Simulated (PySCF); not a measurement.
**C2H5BNO− (SMILES [BH3-]OCC#N): levels of theory compared**

We compute a comparison of 3 runs (HF/pc-0, HF/pc-1, HF/aug-pc-1) of C2H5BNO−. Input form: a Python script.

Program for the calculation: PySCF 2.14.0.

## Step 1: The structure to begin with

C2H5BNO− has 10 atoms, charge -1, and is taken as a singlet. As SMILES, `[BH3-]OCC#N`. Geometry: relaxed at GFN2-xTB. This is one conformer, not always the lowest.

Bond lengths: B1–O2 1.527 Å, O2–C3 1.366 Å, C3–C4 1.446 Å, C4–N5 1.148 Å, B1–H6 1.231 Å, B1–H7 1.231 Å, B1–H8 1.205 Å, C3–H9 1.118 Å, C3–H10 1.118 Å. Some angles: B1–O2–C3 111.1°, O2–C3–C4 112.5°, C3–C4–N5 179.6°, O2–B1–H6 109.3°, O2–B1–H7 109.3°, O2–B1–H8 106.1°, O2–C3–H9 112.1°, O2–C3–H10 112.1°, C4–C3–H9 106.9°, C4–C3–H10 107.0°.

## Step 2: The polarisability at HF/pc-0 (run 1)

Contents of geometry.xyz:

```xyz
10

B     -1.001920    -1.157080     0.395320
O     -0.430000    -0.175600    -0.625290
C      0.558010     0.588400    -0.073190
C      1.124600     1.526420    -1.016640
N      1.580780     2.271300    -1.762330
H     -1.464860    -0.530560     1.348260
H     -0.103200    -1.894740     0.799380
H     -1.857830    -1.778870    -0.181250
H      1.402210    -0.032260     0.315990
H      0.192210     1.182970     0.799740
```

Contents of calc.py:

```python
# [BH3-]OCC#N
import numpy
from pyscf import gto
from pyscf.prop.polarizability import rhf

mol = gto.Mole()
mol.atom = 'geometry.xyz'
mol.spin = 0
mol.basis = 'pc-0'
mol.charge = -1
mol.max_memory = 1860
mol.verbose = 4
mol.build()

myscf = mol.RHF()
myscf.conv_tol = 1e-10
myscf.kernel()
if not myscf.converged:
    myscf = myscf.newton().run(myscf.mo_coeff, myscf.mo_occ)

etot = myscf.e_tot
print('E(%s) = %.9f' % ('HF', etot))
pol = rhf.Polarizability(myscf)
alpha = pol.polarizability()
print('isotropic polarizability %.4f bohr^3' % (numpy.trace(alpha) / 3))
alpha_w = pol.polarizability_with_freq(freq=0.0774)
beta = pol.hyper_polarizability()
```

The run is started by

```bash
$ OMP_NUM_THREADS=1 python calc.py
```

Log:

```text
PySCF version 2.14.0

[... 68 lines left out ...]
converged SCF energy = -231.947086565575
[... 3 lines left out ...]
isotropic polarizability 39.5900 bohr^3
```

Run time: 11 s. Hardware: 1 thread of Intel Xeon Platinum 8259CL at 2.50GHz (Skylake/Cascade Lake), shared host; peak memory 0.13 GiB.

## Step 3: The polarisability at HF/pc-1 (run 2)

Contents of run.py:

```python
# [BH3-]OCC#N
import numpy
from pyscf import gto
from pyscf.prop.polarizability import rhf

system = gto.Mole()
system.atom = [
    ('B', (-1.001920, -1.157080, 0.395320)),
    ('O', (-0.430000, -0.175600, -0.625290)),
    ('C', (0.558010, 0.588400, -0.073190)),
    ('C', (1.124600, 1.526420, -1.016640)),
    ('N', (1.580780, 2.271300, -1.762330)),
    ('H', (-1.464860, -0.530560, 1.348260)),
    ('H', (-0.103200, -1.894740, 0.799380)),
    ('H', (-1.857830, -1.778870, -0.181250)),
    ('H', (1.402210, -0.032260, 0.315990)),
    ('H', (0.192210, 1.182970, 0.799740)),
]
system.verbose = 3
system.max_memory = 1860
system.spin = 0
system.charge = -1
system.basis = 'pc-1'
system.build()

mf = system.RHF()
mf.conv_tol = 1e-10
mf.kernel()
if not mf.converged:
    mf = mf.newton().run(mf.mo_coeff, mf.mo_occ)

energy = mf.e_tot
print(f'total energy: {energy:.8f} hartree')
pol = rhf.Polarizability(mf)
alpha = pol.polarizability()
print('isotropic polarizability %.4f bohr^3' % (numpy.trace(alpha) / 3))
alpha_w = pol.polarizability_with_freq(freq=0.0774)
beta = pol.hyper_polarizability()
```

The run is started by

```bash
$ OMP_NUM_THREADS=1 python run.py
```

Log:

```text
converged SCF energy = -232.593202148097
total energy: -232.59320215 hartree
isotropic polarizability 46.1006 bohr^3
```

Run time: 39 s. Hardware: 1 thread of Intel Xeon Platinum 8259CL at 2.50GHz (Skylake/Cascade Lake), shared host; peak memory 0.2 GiB.

## Step 4: The response to a field at HF/aug-pc-1 (run 3)

Contents of input.xyz:

```xyz
10
C2H5BNO
B     -1.001920    -1.157080     0.395320
O     -0.430000    -0.175600    -0.625290
C      0.558010     0.588400    -0.073190
C      1.124600     1.526420    -1.016640
N      1.580780     2.271300    -1.762330
H     -1.464860    -0.530560     1.348260
H     -0.103200    -1.894740     0.799380
H     -1.857830    -1.778870    -0.181250
H      1.402210    -0.032260     0.315990
H      0.192210     1.182970     0.799740
```

Contents of calc.py:

```python
import numpy
from pyscf import gto, scf
from pyscf.prop.polarizability import rhf

molecule = gto.M(
    atom='input.xyz',
    basis='aug-pc-1',
    max_memory=1860,
    spin=0,
    charge=-1,
    verbose=3,
)

myscf = scf.RHF(molecule)
myscf.conv_tol = 1e-10
myscf.kernel()
if not myscf.converged:
    myscf = myscf.newton().run(myscf.mo_coeff, myscf.mo_occ)

e_final = myscf.e_tot
print('E(%s) = %.9f' % ('HF', e_final))
pol = rhf.Polarizability(myscf)
alpha = pol.polarizability()
print('isotropic polarizability %.4f bohr^3' % (numpy.trace(alpha) / 3))
alpha_w = pol.polarizability_with_freq(freq=0.0774)
beta = pol.hyper_polarizability()
```

The run is started by

```bash
$ OMP_NUM_THREADS=1 python calc.py
```

Log:

```text
converged SCF energy = -232.611684740654
E(HF) = -232.611684741
isotropic polarizability 57.7110 bohr^3
```

It took 7 min on 1 thread of Intel Xeon Platinum 8259CL at 2.50GHz (Skylake/Cascade Lake), shared host; peak memory 0.74 GiB.

## Step 5: All runs side by side

```csv
run,level,energy (Eh),HOMO energy (eV),LUMO energy (eV),HOMO–LUMO gap (eV),wall time
1,HF/pc-0,-231.947087,-5.23,9.23,14.46,11 s
2,HF/pc-1,-232.593202,-5.44,8.36,13.80,39 s
3,HF/aug-pc-1,-232.611685,-5.51,3.53,9.04,7 min
```

## Step 6: Summary of results

| quantity | value |
| --- | --- |
| run 3: total energy | -232.61168 Eh |
| run 3: HOMO energy | -5.51 eV |
| run 3: LUMO energy | 3.53 eV |
| run 3: HOMO–LUMO gap (to an unbound level, set by the basis) | 9.04 eV |
| run 3: mean static polarisability | 57.7 bohr³ |
| run 3: mean polarisability at ω = 0.0774 Eh | 59.6 bohr³ |

What this shows: The HOMO–LUMO gap runs from 9.04 eV (HF/aug-pc-1) to 14.46 eV (HF/pc-0). The empty levels of an anion lie above zero and hang on the basis. All runs together took 7.8 min, the longest 7 min.
